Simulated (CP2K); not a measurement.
# CH2GeN (SMILES N#[C][GeH2]) at AM1

Aim: the vertical ionisation energy of CH2GeN at AM1, from 2 runs. 

Program for the calculation: CP2K 2026.2.

1 further run of the same task is left out (set aside as unsound or not needed).

### Step 1. The molecule

CH2GeN: 5 atoms, total charge 0, spin state doublet. As SMILES, `N#[C][GeH2]`. The coordinates come from a PBE0-D4/def2-TZVP relaxation.

Bond lengths: N1–C2 1.154 Å, C2–Ge3 1.911 Å, Ge3–H4 1.534 Å, Ge3–H5 1.534 Å. Angles: N1–C2–Ge3 175.5°, C2–Ge3–H4 108.3°, C2–Ge3–H5 108.2°, H4–Ge3–H5 114.7°.

### Step 2. A single-point energy at AM1

molecule.pdb reads:

```
HETATM    1 N    MOL A   1       1.591  -1.029   1.293  1.00  0.00           N
HETATM    2 C    MOL A   1       0.838  -0.536   0.570  1.00  0.00           C
HETATM    3 Ge   MOL A   1      -0.316   0.241  -0.740  1.00  0.00          GE
HETATM    4 H    MOL A   1      -1.659  -0.498  -0.696  1.00  0.00           H
HETATM    5 H    MOL A   1      -0.404   1.748  -0.469  1.00  0.00           H
END
```

calc.inp reads:

```
&GLOBAL
   PROJECT_NAME calc
   RUN_TYPE ENERGY
   PRINT_LEVEL MEDIUM
&END

&FORCE_EVAL
   METHOD QUICKSTEP
   &DFT
      MULTIPLICITY 2
      UKS T
      &QS
         METHOD AM1
         EPS_DEFAULT 1.0E-10
         &SE
            &COULOMB
               CUTOFF [angstrom] 50
               RC_RANGE [angstrom] 0
            &END
            &EXCHANGE
               CUTOFF [angstrom] 50
               RC_RANGE [angstrom] 0
            &END
         &END
      &END
      &POISSON
         PERIODIC NONE
         POISSON_SOLVER ANALYTIC
      &END
      # self-consistent field
      &SCF
         SCF_GUESS ATOMIC
         EPS_SCF 1.0E-06
         MAX_SCF 40
         &OT
            MINIMIZER DIIS
            PRECONDITIONER FULL_SINGLE_INVERSE
         &END
         &OUTER_SCF
            EPS_SCF 1.0E-06
            MAX_SCF 10
         &END
      &END
      &PRINT
         &MOMENTS
            PERIODIC F
            REFERENCE COM
            MAX_MOMENT 1
         &END
         &MO_CUBES
            NLUMO 1
            NHOMO -1
            WRITE_CUBE F
         &END
         &HIRSHFELD OFF
         &END
      &END
   &END
   # structure
   &SUBSYS
      &CELL
         ABC 19.2 18.8 18
         PERIODIC NONE
      &END
      &TOPOLOGY
         COORD_FILE_NAME molecule.pdb
         COORD_FILE_FORMAT PDB
         CONN_FILE_FORMAT OFF
         &CENTER_COORDINATES
         &END
      &END
   &END
&END
```

Started as:

```sh
$ OMP_NUM_THREADS=1 cp2k.psmp -i calc.inp -o calc.out
```

Log:

```text
CP2K| version string:                                       CP2K version 2026.2
 CP2K| Input file name                                                  calc.inp

 GLOBAL| Basis set file name                                           BASIS_SET
 GLOBAL| Potential file name                                           POTENTIAL
 GLOBAL| Coordinate file name                                       molecule.pdb
 GLOBAL| Method name                                                        CP2K
 GLOBAL| Project name                                                       calc
 GLOBAL| Run type                                                         ENERGY
 GLOBAL| FFT library                                                       FFTW3
 GLOBAL| Diagonalization library                                       ScaLAPACK
 GLOBAL| Global print level                                               MEDIUM
 GLOBAL| Total number of message passing processes                             1
 GLOBAL| Number of threads for this process                                    1
 GLOBAL| CPU model name                                                  UNKNOWN

 CELL| Volume [angstrom^3]:                                          6497.280000
 CELL| Vector a [angstrom]:      19.200     0.000     0.000   |a| =    19.200000
 CELL| Vector b [angstrom]:       0.000    18.800     0.000   |b| =    18.800000
 CELL| Vector c [angstrom]:       0.000     0.000    18.000   |c| =    18.000000
 CELL| Angle (b,c), alpha [degree]:                                    90.000000
 CELL| Angle (a,c), beta  [degree]:                                    90.000000
 CELL| Angle (a,b), gamma [degree]:                                    90.000000
 CELL| Numerically orthorhombic:                                             YES
 CELL| Periodicity                                                          NONE

                                   2008 - 2015

 SEMIEMPIRICAL|                             Coulomb Integral cutoff/taper values
 SEMIEMPIRICAL| Cutoff [a.u.]                                             94.486
 SEMIEMPIRICAL| Taper  [a.u.]                                             94.486
 SEMIEMPIRICAL| Range  [a.u.]                                              0.000

 SEMIEMPIRICAL|                            Exchange Integral cutoff/taper values
 SEMIEMPIRICAL| Cutoff [a.u.]                                             94.486
 SEMIEMPIRICAL| Taper  [a.u.]                                             94.486
 SEMIEMPIRICAL| Range  [a.u.]                                              0.000

 ATOMIC KIND INFORMATION

  1. Atomic kind: N                                     Number of atoms:       1

     Orbital Basis Set                                           Nitrogen_STO-6G

       Number of orbital shell sets:                                           2
       Number of orbital shells:                                               2
       Number of primitive Cartesian functions:                               12
       Number of Cartesian basis functions:                                    4
       Number of spherical basis functions:                                    4
       Norm type:                                                              2

     AE Potential information for                                       Nitrogen
       Gaussian exponent of the core charge distribution:               3.555556
       Electronic configuration (s p d ...):                       2   3   0   0

  2. Atomic kind: C                                     Number of atoms:       1

     Orbital Basis Set                                             Carbon_STO-6G

       Number of orbital shell sets:                                           2
       Number of orbital shells:                                               2
       Number of primitive Cartesian functions:                               12
       Number of Cartesian basis functions:                                    4
       Number of spherical basis functions:                                    4
       Norm type:                                                              2

     AE Potential information for                                         Carbon
       Gaussian exponent of the core charge distribution:               3.373250
       Electronic configuration (s p d ...):                       2   2   0   0

  3. Atomic kind: GE                                    Number of atoms:       1

     Orbital Basis Set                                          Germanium_STO-6G

       Number of orbital shell sets:                                           2
       Number of orbital shells:                                               2
       Number of primitive Cartesian functions:                               12
       Number of Cartesian basis functions:                                    4
       Number of spherical basis functions:                                    4
       Norm type:                                                              2

     AE Potential information for                                      Germanium
       Gaussian exponent of the core charge distribution:               1.343725
       Electronic configuration (s p d ...):                       2   2   0   0

  4. Atomic kind: H                                     Number of atoms:       2

     Orbital Basis Set                                           Hydrogen_STO-6G

       Number of orbital shell sets:                                           1
       Number of orbital shells:                                               1
       Number of primitive Cartesian functions:                                6
       Number of Cartesian basis functions:                                    1
       Number of spherical basis functions:                                    1
       Norm type:                                                              2

     AE Potential information for                                       Hydrogen
       Gaussian exponent of the core charge distribution:              12.500000
       Electronic configuration (s p d ...):                       1   0   0   0

 MOLECULE KIND INFORMATION

 All atoms are their own molecule, skipping detailed information

 TOTAL NUMBERS AND MAXIMUM NUMBERS

  Total number of            - Atomic kinds:                                   4
                             - Atoms:                                          5
                             - Shell sets:                                     8
                             - Shells:                                         8
                             - Primitive Cartesian functions:                 48
                             - Cartesian basis functions:                     14
                             - Spherical basis functions:                     14

  Maximum angular momentum of the orbital basis functions:                     1

 MODULE QUICKSTEP: ATOMIC COORDINATES IN ANGSTROM

   Atom Kind Element         X             Y             Z       Z(eff)     Mass
      1    1 N     7     11.225000      8.011500     10.016500   5.0000  14.0067
      2    2 C     6     10.472000      8.504500      9.293500   4.0000  12.0107
      3    3 GE   32      9.318000      9.281500      7.983500   4.0000  72.6400
      4    4 H     1      7.975000      8.542500      8.027500   1.0000   1.0079
      5    4 H     1      9.230000     10.788500      8.254500   1.0000   1.0079

 SCF PARAMETERS         Density guess:                                    ATOMIC
                        --------------------------------------------------------
                        max_scf:                                              40
                        max_scf_history:                                       0
                        max_diis:                                              4
                        --------------------------------------------------------
                        eps_scf:                                        1.00E-06
                        eps_scf_history:                                0.00E+00
                        eps_diis:                                       0.00E+00
                        eps_eigval:                                     1.00E-05
                        --------------------------------------------------------
                        level_shift [a.u.]:                             0.000000
                        --------------------------------------------------------
                        Outer loop SCF in use
                        No variables optimised in outer loop
                        eps_scf                                         1.00E-06
                        max_scf                                               10
                        No outer loop optimization
                        step_size                                       5.00E-01

 PW_GRID| Information for grid number                                          1
 PW_GRID| Cutoff [a.u.]                                                      1.0
 PW_GRID| spherical cutoff:                                                   NO
 PW_GRID|   Bounds   1             -9       8                Points:          18
 PW_GRID|   Bounds   2             -7       7                Points:          15
 PW_GRID|   Bounds   3             -7       7                Points:          15
 PW_GRID| Volume element (a.u.^3)   10.83         Volume (a.u.^3)     43845.8193
 PW_GRID| Grid span                                                    FULLSPACE

 POISSON| Solver                                                        ANALYTIC
 POISSON| Periodicity                                                       NONE

 Extrapolation method: initial_guess

 Spin 1

 Number of electrons:                                                          8
 Number of occupied orbitals:                                                  8
 Number of molecular orbitals:                                                 8

 Spin 2

 Number of electrons:                                                          7
 Number of occupied orbitals:                                                  7
 Number of molecular orbitals:                                                 7

 Number of orbital functions:                                                 14
 Number of independent orbital functions:                                     14

 SCF WAVEFUNCTION OPTIMIZATION

  ----------------------------------- OT ---------------------------------------
  Minimizer      : DIIS                : direct inversion
                                         in the iterative subspace
                                         using   7 DIIS vectors
                                         safer DIIS on
  Preconditioner : FULL_SINGLE_INVERSE : inversion of
                                         H + eS - 2*(Sc)(c^T*H*c+const)(Sc)^T
  Precond_solver : DEFAULT
  stepsize       :    0.08000000                  energy_gap     :    0.08000000
  eps_taylor     :   0.10000E-15                  max_taylor     :             4
  ----------------------------------- OT ---------------------------------------

  Step     Update method      Time    Convergence         Total energy    Change
  ------------------------------------------------------------------------------
     1 OT DIIS     0.80E-01    0.0     0.22460571       -13.8769040190 -1.39E+01
     2 OT DIIS     0.80E-01    0.0     0.13429699       -14.5634315109 -6.87E-01
     3 OT DIIS     0.80E-01    0.0     0.09584937       -14.8871086319 -3.24E-01
     4 OT SD       0.80E-01    0.0     0.11076537       -14.9776419111 -9.05E-02
     5 OT SD       0.80E-01    0.0     0.08305929       -15.1428988496 -1.65E-01
     6 OT DIIS     0.80E-01    0.0     0.08080516       -15.2569172265 -1.14E-01
[... 32 lines of this table left out ...]
    39 OT DIIS     0.80E-01    0.0     0.00019911       -16.2810923257 -1.74E-05
    40 OT DIIS     0.80E-01    0.0     0.00019222       -16.2810953516 -3.03E-06

  Leaving inner SCF loop after reaching    40 steps.

  Core-core repulsion energy [eV]:                            523.88899488290667
  Core Hamiltonian energy [eV]:                              -685.84767384452641
  Two-electron integral energy [eV]:                         -562.14491251248126
  Electronic energy [eV]:                                    -966.92013010076698

  Total energy [eV]:                                         -443.03113521786037

  Atomic reference energy [eV]:                               445.43530635922519
  Heat of formation [kcal/mol]:                                55.44150799413598

  outer SCF iter =    1 RMS gradient =   0.19E-03 energy =        -16.2810953516

  ----------------------------------- OT ---------------------------------------
  Minimizer      : DIIS                : direct inversion
                                         in the iterative subspace
                                         using   7 DIIS vectors
                                         safer DIIS on
  Preconditioner : FULL_SINGLE_INVERSE : inversion of
                                         H + eS - 2*(Sc)(c^T*H*c+const)(Sc)^T
  Precond_solver : DEFAULT
  stepsize       :    0.08000000                  energy_gap     :    0.08000000
  eps_taylor     :   0.10000E-15                  max_taylor     :             4
  ----------------------------------- OT ---------------------------------------

  Step     Update method      Time    Convergence         Total energy    Change
  ------------------------------------------------------------------------------
     1 OT DIIS     0.80E-01    0.0     0.00049393       -16.2811021445 -6.79E-06
     2 OT DIIS     0.80E-01    0.0     0.00044698       -16.2811060419 -3.90E-06
     3 OT DIIS     0.80E-01    0.0     0.00026251       -16.2811215858 -1.55E-05
     4 OT DIIS     0.80E-01    0.0     0.00013505       -16.2811285097 -6.92E-06
     5 OT DIIS     0.80E-01    0.0     0.00008207       -16.2811305997 -2.09E-06
     6 OT DIIS     0.80E-01    0.0     0.00004346       -16.2811314816 -8.82E-07
[... 12 lines of this table left out ...]
    19 OT DIIS     0.80E-01    0.0     0.00000121       -16.2811318592 -9.49E-11
    20 OT DIIS     0.80E-01    0.0     0.00000060       -16.2811318595 -2.85E-10

  *** SCF run converged in    20 steps ***

  Core-core repulsion energy [eV]:                            523.88899488290667
  Core Hamiltonian energy [eV]:                              -685.86883056800082
  Two-electron integral energy [eV]:                         -562.10458592322243
  Electronic energy [eV]:                                    -966.92112352961192

  Total energy [eV]:                                         -443.03212864670536

  Atomic reference energy [eV]:                               445.43530635922519
  Heat of formation [kcal/mol]:                                55.41859897892226

  outer SCF iter =    2 RMS gradient =   0.60E-06 energy =        -16.2811318595
  outer SCF loop converged in   2 iterations or   60 steps

 POPULATION ANALYSIS

 # Atom  Element  Kind  Atomic population (alpha,beta)   Net charge  Spin moment
      1     N        1           2.557379     2.504272    -0.061651     0.053107
      2     C        2           2.146821     2.212285    -0.359106    -0.065463
      3     GE       3           2.260798     1.150652     0.588550     1.110147
      4     H        4           0.517512     0.566399    -0.083912    -0.048887
      5     H        4           0.517489     0.566393    -0.083881    -0.048904
 # Total charge and spin         8.000000     7.000000     0.000000

 SE_DIPOLE| Dipole type                                             non-periodic
 SE_DIPOLE| Moment [a.u.]           0.75315996      -0.50809106       0.86702980
 SE_DIPOLE| Moment [Debye]          1.91434149      -1.29143853       2.20376973
 SE_DIPOLE| Derivative [a.u.]       0.00000000       0.00000000       0.00000000

 *** WARNING in qs_scf_post_se.F:140 :: Printing of MO cube files not ***
 *** implemented for Semi-Empirical method.                           ***

 ENERGY| Total FORCE_EVAL ( QS ) energy [hartree]            -16.281131859450120

 MEMORY| Estimated peak process memory [MiB]                                 139

 -------------------------------------------------------------------------------
 ----                             MULTIGRID INFO                            ----
 -------------------------------------------------------------------------------
 total grid count     :          1806              cutoff [a.u.]            1.00

 -------------------------------------------------------------------------------
 -                                                                             -
 -                                T I M I N G                                  -
 -                                                                             -
 -------------------------------------------------------------------------------
 SUBROUTINE                       CALLS  ASD         SELF TIME        TOTAL TIME
                                MAXIMUM       AVERAGE  MAXIMUM  AVERAGE  MAXIMUM
 CP2K                                 1  1.0    0.003    0.003    0.900    0.900
 qs_energies                          1  2.0    0.000    0.000    0.891    0.891
 scf_env_do_scf                       1  3.0    0.000    0.000    0.887    0.887
 scf_env_do_scf_inner_loop           60  4.0    0.003    0.003    0.870    0.870
 qs_scf_new_mos                      60  5.0    0.000    0.000    0.804    0.804
 qs_scf_loop_do_ot                   60  6.0    0.000    0.000    0.804    0.804
 ot_scf_mini                         60  7.0    0.001    0.001    0.765    0.765
 dbcsr_multiply_generic            2391 10.2    0.044    0.044    0.691    0.691
 ot_mini                             60  8.0    0.000    0.000    0.527    0.527
 qs_ot_get_derivative               120  9.0    0.001    0.001    0.438    0.438
 make_m2s                          4782 11.2    0.020    0.020    0.277    0.277
 qs_ot_get_derivative_diag           78 10.0    0.001    0.001    0.235    0.235
 multiply_cannon                   2391 11.2    0.129    0.129    0.203    0.203
 qs_ot_get_p                        124  7.9    0.000    0.000    0.167    0.167
 make_images                       4782 12.2    0.055    0.055    0.147    0.147
 -------------------------------------------------------------------------------

 -------------------------------------------------------------------------------
```

Run time: 1.1 s. Hardware: 1 thread of Arm Neoverse V1, shared host.

(Part 1 of 2 ends here.)
